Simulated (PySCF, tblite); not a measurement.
**C6H11BN2S: geometry, infrared bands and NMR shifts**

Aim: predict the infrared bands and NMR shifts of C6H11BN2S (`CC#CB(N)SC/C=N/C`).

Programs: tblite 0.8.0 and PySCF 2.14.0, with density-fitted response routines of our own. Each step states its level of theory. These are calculated values for one molecule in the gas phase, unless marked as measured. Atoms are numbered from 0 throughout.

## (1) The starting structure

21 atoms, charge 0, multiplicity 1; geometry from: force field or distance geometry start.

Bonds of the start (Å): C0–C1 1.45, C1–C2 1.22, C2–B3 1.52, B3–N4 1.52, B3–S5 1.89, S5–C6 1.83, C6–C7 1.50, C7–N8 1.28, N8–C9 1.43, C0–H10 1.12, C0–H11 1.10, C0–H12 1.12, N4–H13 1.04, N4–H14 1.05, C6–H15 1.10, C6–H16 1.11, C7–H17 1.09, C9–H18 1.11, C9–H19 1.11, C9–H20 1.11.

## (2) Relaxing the molecule with GFN2-xTB

Job settings and geometry (Å):

```
{"job": {"kind": "relax", "xc": "GFN2-xTB", "basis": "xTB"}, "charge": 0, "multiplicity": 1}
C     -4.060500     1.763100     0.947500
C     -3.154500     0.673500     0.637000
C     -2.382500    -0.238000     0.401600
B     -1.425500    -1.373800     0.072900
N     -1.924400    -2.610100    -0.658300
S      0.371300    -1.271500     0.635100
C      0.941700    -0.438400    -0.888700
C      2.412600    -0.152800    -0.789100
N      2.854600     0.679800     0.075600
C      4.249600     0.991900     0.191300
H     -4.957400     1.698400     0.281300
H     -3.558500     2.732100     0.786200
H     -4.400700     1.696300     2.016300
H     -1.722700    -3.437500    -0.063200
H     -1.338500    -2.698500    -1.521300
H      0.751800    -1.101100    -1.746200
H      0.392200     0.516800    -1.026400
H      3.085700    -0.659700    -1.481400
H      4.626900     1.426400    -0.761100
H      4.833900     0.076700     0.440900
H      4.396000     1.743200     1.001300
```

Run with:

```sh
OMP_NUM_THREADS=1 python probes_run.py task.json out
```

The driver reads the jobs from task.json and runs them one after another.

What it wrote:

```text
step      E/eV     max force
  0    -780.33753    1.903
  1    -780.47785    1.880
  2    -780.55854    0.618
  3    -780.56988    0.870
  4    -780.57778    0.511
  5    -780.58286    0.137
  6    -780.58589    0.122
  7    -780.58950    0.168
  8    -780.59210    0.137
  9    -780.59450    0.111
 10    -780.59651    0.122
 11    -780.59872    0.124
 12    -780.60166    0.152
 13    -780.60616    0.218
 14    -780.61292    0.252
 15    -780.62251    0.311
 16    -780.63559    0.421
 17    -780.65698    0.547
 18    -780.69223    0.709
 19    -780.73643    0.932
 20    -780.73995    1.293
 21    -780.83381    1.409
 22    -780.86816    0.887
 23    -780.96138    0.696
 24    -781.04095    1.747
 25    -781.13480    1.105
 26    -781.27842    0.971
 27    -781.37584    0.597
 28    -781.42092    1.226
 29    -781.45722    0.996
 30    -781.49801    0.616
 31    -781.54854    0.768
 32    -781.58128    0.759
 33    -781.61456    0.578
 34    -781.63652    0.477
 35    -781.65158    0.362
 36    -781.66940    0.737
 37    -781.68687    0.268
 38    -781.70320    0.192
 39    -781.70932    0.284
 40    -781.71499    0.276
 41    -781.72501    0.294
 42    -781.73369    0.271
 43    -781.74218    0.237
 44    -781.75095    0.221
 45    -781.76010    0.238
 46    -781.76718    0.177
 47    -781.77081    0.126
 48    -781.77288    0.085
 49    -781.77509    0.100
 50    -781.77730    0.132
 51    -781.77909    0.130
 52    -781.78078    0.121
 53    -781.78298    0.146
 54    -781.78623    0.179
 55    -781.79082    0.232
 56    -781.79624    0.209
 57    -781.80171    0.207
 58    -781.80791    0.209
 59    -781.81552    0.226
 60    -781.82337    0.280
 61    -781.83091    0.235
 62    -781.83862    0.217
 63    -781.84568    0.340
 64    -781.85246    0.389
 65    -781.85992    0.192
 66    -781.86592    0.167
 67    -781.87027    0.181
 68    -781.87705    0.188
 69    -781.88352    0.226
 70    -781.88759    0.322
 71    -781.88943    0.242
 72    -781.89595    0.198
 73    -781.90063    0.205
 74    -781.90520    0.213
 75    -781.90728    0.135
 76    -781.90894    0.103
 77    -781.91362    0.121
 78    -781.91733    0.165
 79    -781.92272    0.190
 80    -781.92627    0.209
 81    -781.92986    0.129
 82    -781.93408    0.118
 83    -781.93891    0.150
 84    -781.94323    0.165
 85    -781.94689    0.116
 86    -781.94914    0.123
 87    -781.95094    0.130
 88    -781.95304    0.084
 89    -781.95593    0.090
 90    -781.95855    0.114
 91    -781.96045    0.128
 92    -781.96293    0.128
 93    -781.96521    0.112
 94    -781.96714    0.096
 95    -781.96860    0.092
 96    -781.97003    0.081
 97    -781.97137    0.075
 98    -781.97249    0.082
 99    -781.97332    0.071
100    -781.97412    0.100
101    -781.97504    0.079
102    -781.97653    0.079
103    -781.97740    0.069
104    -781.97831    0.076
105    -781.97910    0.102
106    -781.97992    0.105
107    -781.98061    0.108
108    -781.98122    0.054
109    -781.98185    0.044
110    -781.98235    0.054
111    -781.98306    0.047
112    -781.98361    0.046
113    -781.98412    0.050
114    -781.98463    0.045
115    -781.98527    0.051
116    -781.98604    0.069
117    -781.98685    0.062
118    -781.98757    0.059
119    -781.98819    0.062
120    -781.98876    0.061
121    -781.98928    0.052
122    -781.98974    0.059
123    -781.99013    0.044
124    -781.99041    0.052
125    -781.99061    0.052
126    -781.99084    0.051
127    -781.99118    0.052
128    -781.99161    0.057
129    -781.99202    0.044
130    -781.99229    0.043
131    -781.99249    0.034
132    -781.99270    0.039
133    -781.99307    0.051
134    -781.99351    0.048
135    -781.99412    0.052
136    -781.99479    0.059
137    -781.99552    0.063
138    -781.99622    0.057
139    -781.99695    0.075
140    -781.99759    0.082
141    -781.99819    0.073
142    -781.99863    0.051
143    -781.99887    0.030
144    -781.99907    0.029
145    -781.99925    0.031
146    -781.99942    0.033
147    -781.99960    0.033
148    -781.99984    0.036
149    -782.00018    0.048
150    -782.00065    0.062
151    -782.00120    0.064
152    -782.00175    0.098
153    -782.00242    0.058
154    -782.00352    0.059
155    -782.00461    0.078
156    -782.00585    0.078
157    -782.00708    0.070
158    -782.00800    0.071
159    -782.00865    0.090
160    -782.00952    0.077
161    -782.01063    0.139
162    -782.01168    0.074
163    -782.01278    0.094
164    -782.01402    0.114
165    -782.01605    0.141
166    -782.01859    0.124
167    -782.02031    0.134
168    -782.02212    0.097
169    -782.02363    0.109
170    -782.02625    0.104
171    -782.02753    0.134
172    -782.02925    0.069
173    -782.03047    0.071
174    -782.03124    0.061
175    -782.03160    0.051
176    -782.03183    0.050
177    -782.03201    0.033
178    -782.03222    0.042
179    -782.03260    0.059
180    -782.03297    0.063
181    -782.03342    0.057
182    -782.03381    0.062
183    -782.03415    0.056
184    -782.03446    0.073
185    -782.03483    0.059
186    -782.03515    0.035
187    -782.03527    0.022
188    -782.03541    0.023
189    -782.03552    0.028
190    -782.03558    0.020
191    -782.03566    0.024
192    -782.03575    0.023
193    -782.03594    0.030
194    -782.03603    0.032
195    -782.03620    0.030
196    -782.03640    0.026
197    -782.03652    0.030
198    -782.03664    0.024
199    -782.03678    0.023
200    -782.03691    0.026
201    -782.03706    0.034
202    -782.03732    0.045
203    -782.03774    0.052
204    -782.03837    0.055
205    -782.03915    0.060
206    -782.04000    0.053
207    -782.04056    0.111
208    -782.04097    0.117
209    -782.04139    0.052
210    -782.04163    0.023
211    -782.04174    0.026
212    -782.04183    0.027
213    -782.04190    0.038
214    -782.04198    0.049
215    -782.04208    0.047
216    -782.04221    0.046
217    -782.04237    0.041
218    -782.04258    0.034
219    -782.04283    0.035
220    -782.04312    0.042
221    -782.04337    0.028
222    -782.04351    0.034
223    -782.04361    0.019
224    -782.04370    0.021
225    -782.04376    0.020
226    -782.04379    0.013
227    -782.04381    0.011
228    -782.04383    0.010
```

Along the way: (not every step is listed)

| step | energy from step 0 (eV) | largest force (eV/Å) |
| --- | --- | --- |
| 0 | 0.0000 | 1.9032 |
| 1 | -0.1403 | 1.8804 |
| 2 | -0.2210 | 0.6182 |
| 3 | -0.2323 | 0.8695 |
| 4 | -0.2402 | 0.5107 |
| 5 | -0.2453 | 0.1375 |
| 6 | -0.2484 | 0.1224 |
| 7 | -0.2520 | 0.1682 |
| 8 | -0.2546 | 0.1373 |
| 29 | -1.1197 | 0.9962 |
| 50 | -1.4398 | 0.1323 |
| 71 | -1.5519 | 0.2424 |
| 92 | -1.6254 | 0.1276 |
| 113 | -1.6466 | 0.0497 |
| 134 | -1.6560 | 0.0477 |
| 155 | -1.6671 | 0.0779 |
| 176 | -1.6943 | 0.0496 |
| 197 | -1.6990 | 0.0299 |
| 218 | -1.7051 | 0.0345 |
| 223 | -1.7061 | 0.0188 |
| 224 | -1.7062 | 0.0209 |
| 225 | -1.7062 | 0.0202 |
| 226 | -1.7063 | 0.0133 |
| 227 | -1.7063 | 0.0112 |
| 228 | -1.7063 | 0.0095 |

Close pairs (by a distance rule), those that changed most:

| bond | before (Å) | after (Å) | change (Å) |
| --- | --- | --- | --- |
| B3–N4 | 1.521 | 1.391 | -0.130 |
| B3–S5 | 1.885 | 1.824 | -0.061 |
| N4–H14 | 1.047 | 1.005 | -0.042 |
| N4–H13 | 1.039 | 1.005 | -0.034 |
| C0–H12 | 1.124 | 1.090 | -0.033 |
| C0–H10 | 1.119 | 1.090 | -0.029 |
| C7–N8 | 1.279 | 1.254 | -0.025 |
| C9–H20 | 1.114 | 1.091 | -0.024 |

The next job starts from the end point, and lists it.

## (3) Vibrational analysis with GFN2-xTB

Job settings and geometry (Å):

```
{"job": {"kind": "ir", "xc": "GFN2-xTB", "basis": "xTB"}, "charge": 0, "multiplicity": 1}
C     -3.455143     1.654849     0.668431
C     -2.771517     0.448875     0.259299
C     -2.217227    -0.566589    -0.082037
B     -1.445653    -1.799357    -0.492553
N     -2.085233    -2.992027    -0.812333
S      0.376775    -1.765145    -0.564130
C      0.735103    -0.014800    -0.116263
C      2.192064     0.139452     0.113635
N      2.860832     0.989085    -0.521680
C      4.264438     1.124468    -0.297735
H     -4.360579     1.792020     0.077181
H     -2.805940     2.519687     0.529660
H     -3.730030     1.585302     1.721230
H     -1.588378    -3.823176    -1.082865
H     -3.083410    -3.107264    -0.794685
H      0.402406     0.633183    -0.925575
H      0.175047     0.202377     0.794574
H      2.630552    -0.544024     0.857008
H      4.774683     0.953170    -1.246141
H      4.659304     0.433750     0.460403
H      4.462985     2.153107     0.005771
```

What it wrote:

```text
mode    cm-1     km/mol
  1      13.0      1.29
  2      19.3      0.50
  3      38.2      0.20
  4      58.8      1.44
  5      74.6      1.77
  6     123.5      2.99
  7     133.0      2.69
  8     177.5      4.46
  9     205.0     15.89
 10     256.2      0.70
 11     274.7      6.09
 12     283.5      1.23
 13     323.7      0.68
 14     341.9      2.42
 15     413.8      1.14
 16     453.9      5.07
 17     511.6      5.91
 18     519.1     83.89
 19     525.5     10.34
 20     560.2    141.65
 21     731.4      6.47
 22     743.1      9.59
 23     838.8      1.20
 24     917.8      3.06
 25     966.9    198.84
 26    1014.4      3.33
 27    1015.0     19.26
 28    1023.0      4.51
 29    1081.3      0.76
 30    1093.7      2.99
 31    1120.7     25.53
 32    1156.7    117.28
 33    1165.8     13.85
 34    1197.8      5.25
 35    1330.1     16.86
 36    1361.1    156.49
 37    1388.2      4.73
 38    1389.3      2.58
 39    1418.4      7.45
 40    1452.9      6.98
 41    1454.3      5.84
 42    1459.2      2.30
 43    1472.8     14.22
 44    1520.7    151.81
 45    1759.7     65.52
 46    2332.2    163.25
 47    2822.8     84.93
 48    2881.6     93.49
 49    2963.9      5.15
 50    2986.9     19.13
 51    2997.4     21.30
 52    2998.9     22.51
 53    3002.8     30.70
 54    3003.8      9.05
 55    3006.7     29.44
 56    3499.4     10.35
 57    3538.6      1.31
```

The strongest bands and the atoms that carry them (share of the mass-weighted mode):

| cm⁻¹ | km/mol | atoms |
| --- | --- | --- |
| 560 | 141.7 | H13 79 %, N4 15 % |
| 967 | 198.8 | B3 29 %, H14 15 %, C0 14 %, H13 14 % |
| 1157 | 117.3 | B3 30 %, C2 20 %, C1 15 %, C0 13 % |
| 1361 | 156.5 | B3 57 %, N4 12 % |
| 1521 | 151.8 | H13 39 %, H14 39 %, N4 18 % |
| 2332 | 163.2 | C1 52 %, C2 47 % |
| 2823 | 84.9 | H17 93 % |
| 2882 | 93.5 | H19 93 % |

## (4) NMR shieldings: PBE0/pcSseg-1

Same as in step 3 but for these lines:

```diff
@@ -1,2 +1,2 @@
-{"job": {"kind": "ir", "xc": "GFN2-xTB", "basis": "xTB"}, "charge": 0, "multiplicity": 1}
+{"job": {"kind": "nmr", "xc": "PBE0", "basis": "pcSseg-1"}, "charge": 0, "multiplicity": 1}
 C     -3.455143     1.654849     0.668431
```

Method: GIAO PBE0/pcSseg-1 NMR shielding, non-relativistic, gas phase.

What it wrote:

```text
coarse grid: 18176 points
cycle   1  E = -767.0343930063  dE =  1.282e+00  |g| = 5.399e-01  |ddm| = 4.409e+00
cycle   2  E = -766.9863210685  dE =  4.807e-02  |g| = 7.195e-01  |ddm| = 1.209e+00
cycle   3  E = -767.1001808420  dE = -1.139e-01  |g| = 2.020e-01  |ddm| = 7.028e-01
cycle   4  E = -767.1097321889  dE = -9.551e-03  |g| = 4.844e-02  |ddm| = 1.806e-01
cycle   5  E = -767.1101188910  dE = -3.867e-04  |g| = 2.759e-02  |ddm| = 4.963e-02
cycle   6  E = -767.1102928754  dE = -1.740e-04  |g| = 6.281e-03  |ddm| = 2.456e-02
cycle   7  E = -767.1103008303  dE = -7.955e-06  |g| = 2.654e-03  |ddm| = 6.441e-03
final grid: 171280 points
cycle   8  E = -767.1663553538  dE = -3.693e-05  |g| = 1.223e-02  |ddm| = 4.894e-02
cycle   9  E = -767.1663294544  dE =  2.590e-05  |g| = 1.624e-02  |ddm| = 2.271e-02
cycle  10  E = -767.1663898541  dE = -6.040e-05  |g| = 1.778e-03  |ddm| = 1.315e-02
cycle  11  E = -767.1663905524  dE = -6.983e-07  |g| = 5.376e-04  |ddm| = 1.614e-03
cycle  12  E = -767.1663906181  dE = -6.565e-08  |g| = 2.124e-04  |ddm| = 5.696e-04
cycle  13  E = -767.1663906281  dE = -1.005e-08  |g| = 5.724e-05  |ddm| = 1.768e-04
cycle  14  E = -767.1663906288  dE = -7.417e-10  |g| = 2.135e-05  |ddm| = 7.103e-05
converged SCF energy = -767.1663906288

GIAO shielding tensors (ppm)
atom      isotropic    diamagn.    paramagn.     s11        s22        s33       span
  0 C      180.822     252.066     -71.244    173.139    173.638    195.689     22.550
  1 C       67.813     275.780    -207.968    -10.063     -5.081    218.581    228.644
  2 C       99.514     258.919    -159.404      8.594     15.239    274.710    266.116
  3 B       69.232     194.938    -125.706     33.289     64.015    110.393     77.105
  4 N      170.021     315.544    -145.523     83.740    209.107    217.216    133.476
  5 S      537.407    1060.947    -523.540    406.313    540.318    665.591    259.278
  6 C      142.338     254.599    -112.262    119.972    141.602    165.439     45.467
  7 C       22.346     256.614    -234.268    -76.941     44.820     99.158    176.098
  8 N     -108.984     327.738    -436.722   -460.076   -118.847    251.971    712.047
  9 C      136.117     245.226    -109.109    109.829    119.877    178.645     68.817
 10 H       29.528      24.848       4.681     24.461     27.534     36.590     12.130
 11 H       29.471      33.453      -3.982     24.020     28.695     35.697     11.677
 12 H       29.536      27.822       1.714     24.737     27.668     36.204     11.466
 13 H       28.283      29.925      -1.642     22.410     26.764     35.675     13.265
 14 H       27.963      28.657      -0.694     22.382     25.156     36.349     13.967
 15 H       28.077      36.840      -8.763     23.620     27.649     32.961      9.341
 16 H       28.061      37.059      -8.998     23.404     28.450     32.328      8.924
 17 H       23.996      33.387      -9.391     22.431     23.391     26.166      3.735
 18 H       27.811      26.790       1.021     24.878     26.425     32.130      7.252
 19 H       28.643      27.658       0.984     26.481     27.273     32.174      5.693
 20 H       27.825      27.231       0.594     24.791     26.502     32.182      7.391
```

Run time: 1.9 min. Hardware: 1 thread of Arm Neoverse N1, shared host; peak memory 1 GiB.

Shifts follow as δ = σ(reference) − σ, with reference shieldings (ppm) from runs at the same level and on the same kind of geometry: 1H TMS 31.72, 13C TMS 186.9, 15N NH3 267.7, 11B BF3·OEt2 100.1, 33S CS2 504. The references are single molecules in the gas phase, so shifts against H2O, NH3, PH3, H3PO4 or CFCl3 are not on the usual liquid scales and can be off by tens of ppm. Atoms listed in one row are averaged.

| atoms | environment | σ (ppm) | δ (ppm) | δ scaled to CDCl3 |
| --- | --- | --- | --- | --- |
| C7 | C=N carbon | 22.3 | 164.6 | 158.7 |
| C1 | alkyne carbon | 67.8 | 119.1 | 114.3 |
| C2 | alkyne carbon | 99.5 | 87.4 | 83.4 |
| C9 | methyl carbon bonded to N | 136.1 | 50.8 | 47.7 |
| C6 | sp3 CH2 bonded to S | 142.3 | 44.6 | 37.2 |
| C0 | propargylic methyl carbon | 180.8 | 6.1 | 4.0 |
| H17 | hydrogen on a C=N carbon | 24.00 | 7.72 | 7.38 |
| H15, H16 | hydrogen on an sp3 CH2 bonded to S | 28.07 | 3.65 | 3.54 |
| H18, H19, H20 | hydrogen on a methyl carbon bonded to N | 28.09 | 3.62 | 3.52 |
| H13, H14 | hydrogen on a nitrogen bonded to B | 28.12 | 3.59 | – |
| H10, H11, H12 | hydrogen on a propargylic methyl carbon | 29.51 | 2.21 | 2.18 |
| B3 | boron bonded to C, N, S | 69.2 | 30.8 | – |
| N8 | imine nitrogen | -109.0 | 376.7 | – |
| N4 | nitrogen bonded to B, 2 H | 170.0 | 97.7 | – |
| S5 | sulfur bonded to C, B | 537 | -34 | – |

The scaled column applies a straight-line fit of computed shieldings to shifts measured in CDCl3, with any fitted terms for Cl, Br or S neighbours (root-mean-square error 0.16 ppm for H, 1.9 ppm for C).

Charges from the same density, by scheme (e):

| atoms | Mulliken | IAO | Hirshfeld | ESP fit |
| --- | --- | --- | --- | --- |
| C0 | -0.17 | -0.44 | -0.09 | -0.52 |
| C1 | -0.25 | 0.00 | -0.02 | 0.27 |
| C2 | -0.24 | -0.19 | -0.14 | -0.52 |
| B3 | 0.46 | 0.09 | 0.12 | 0.71 |
| N4 | -0.44 | -0.54 | -0.24 | -1.09 |
| S5 | -0.24 | 0.02 | -0.06 | -0.33 |
| C6 | -0.29 | -0.33 | -0.08 | -0.45 |
| C7 | 0.07 | 0.03 | 0.04 | 0.61 |
| N8 | -0.40 | -0.26 | -0.15 | -0.52 |
| C9 | -0.10 | -0.30 | -0.07 | -0.16 |

Mayer bond orders: C0–C1 1.19, C1–C2 2.57, C2–B3 1.04, B3–N4 1.34, B3–S5 0.99, S5–C6 0.99, C6–C7 1.00, C7–N8 1.95, N8–C9 0.99.

The fields below are evaluated on a grid from the run's orbitals.

Frontier orbitals at PBE0/pcSseg-1, with the share of their density that lies nearest to each atom:

| orbital | energy (eV) | lies on |
| --- | --- | --- |
| HOMO | -6.61 | S5 67 %; N4 11 % |
| LUMO | -0.30 | B3 30 %; C1 24 %; C2 15 % |

ELF in a plane through or near 13 of the atoms.

Ten even steps from '0' (0.00) to '9' (1.00):
```
0000000000000000000000000000
0000000000000000000000000000
0000000000000000000000000000
0000000000000000013000000000
0000000000000000699500000000
0000000000000000899857600000
0002997000000000168469810000
0008999034100000137856400000
0002686667203310671250000000
0001312838465720688862000000
0001364377682420642763000000
0000010046337853698520000000
0000000000026429363000000000
0000000000169346385899100000
0000000000258850263899200000
0000000000013310899332000000
0000000000000000899200000000
0000000000000000011000000000
0000000000000000000000000000
0000000000000000000000000000
```
The map spans 15.0 Å across and 12.6 Å up, centred on the molecule. Atoms in the plane (x, y in Å): C0 (3.2, 2.3), C1 (2.7, 0.9), C2 (2.3, -0.2), B3 (1.7, -1.6), N4 (2.5, -2.8), S5 (-0.1, -1.9), C6 (-0.7, -0.1), N8 (-3.0, 0.4), C9 (-4.4, 0.4), H11 (2.4, 2.9), H13 (2.1, -3.7), H14 (3.5, -2.7), H20 (-4.7, 1.5).

log10 of the density (e/Å³) in the same plane.

Ten even steps from '0' (-4.0) to '9' (1.3):
```
0000000000000000000000000000
0000000000000000000000000000
0000000000000000001100000000
0000000000000000233322100000
0000000000000002355544310000
0001222100000002467766431000
0013454333211112467987532000
0024676555433333467776431000
0135677777656654578864310000
0135679898777765678764310000
0124576677778765678754200000
0023455456667766777643200000
0002233334457987896543100000
0000000123457776678775300000
0000000002345665679875300000
0000000000234444577654100000
0000000000012223455432000000
0000000000000001233210000000
0000000000000000000000000000
0000000000000000000000000000
```
The map spans 15.0 Å across and 12.6 Å up, centred on the molecule. Atoms in the plane (x, y in Å): C0 (3.2, 2.3), C1 (2.7, 0.9), C2 (2.3, -0.2), B3 (1.7, -1.6), N4 (2.5, -2.8), S5 (-0.1, -1.9), C6 (-0.7, -0.1), N8 (-3.0, 0.4), C9 (-4.4, 0.4), H11 (2.4, 2.9), H13 (2.1, -3.7), H14 (3.5, -2.7), H20 (-4.7, 1.5).

On the surface of density 0.002 e/bohr³ the electrostatic potential runs from -1.64 V near N8 to 1.60 V near H14.

## (5) Summary of results

```
                                                              quantity                                    value
                             strongest single infrared mode (GFN2-xTB)                     967 cm⁻¹, 199 km/mol
                                          zero-point energy (GFN2-xTB)                           102.1 kcal/mol
                                13C shifts against TMS (PBE0/pcSseg-1)  164.6, 119.1, 87.4, 50.8, 44.6, 6.1 ppm
1H shifts against TMS (PBE0/pcSseg-1, means over atoms taken as alike)         7.72, 3.65, 3.62, 3.59, 2.21 ppm
                           11B shifts against BF3·OEt2 (PBE0/pcSseg-1)                                 30.8 ppm
                                15N shifts against NH3 (PBE0/pcSseg-1)                          376.7, 97.7 ppm
                                33S shifts against CS2 (PBE0/pcSseg-1)                                  -34 ppm
                                 surface potential, least and greatest                       -1.64 V and 1.60 V
```

**Reading.** Relaxing lowered the energy by 1.706 eV in 228 steps; the close pair that moved most is B3–N4, from 1.521 to 1.391 Å. No mode is imaginary among the 57: a minimum at this level. The strongest single mode, at 967 cm⁻¹, has its largest shares on B3, H14, C0 and H13 (the list is cut at 4 atoms). Unscaled tight-binding wavenumbers are off by several per cent, some by more. Its intensities can rank the bands wrongly. At PBE0/pcSseg-1: The widest tensor belongs to N8: span 712 ppm, with a paramagnetic part of -437 ppm.
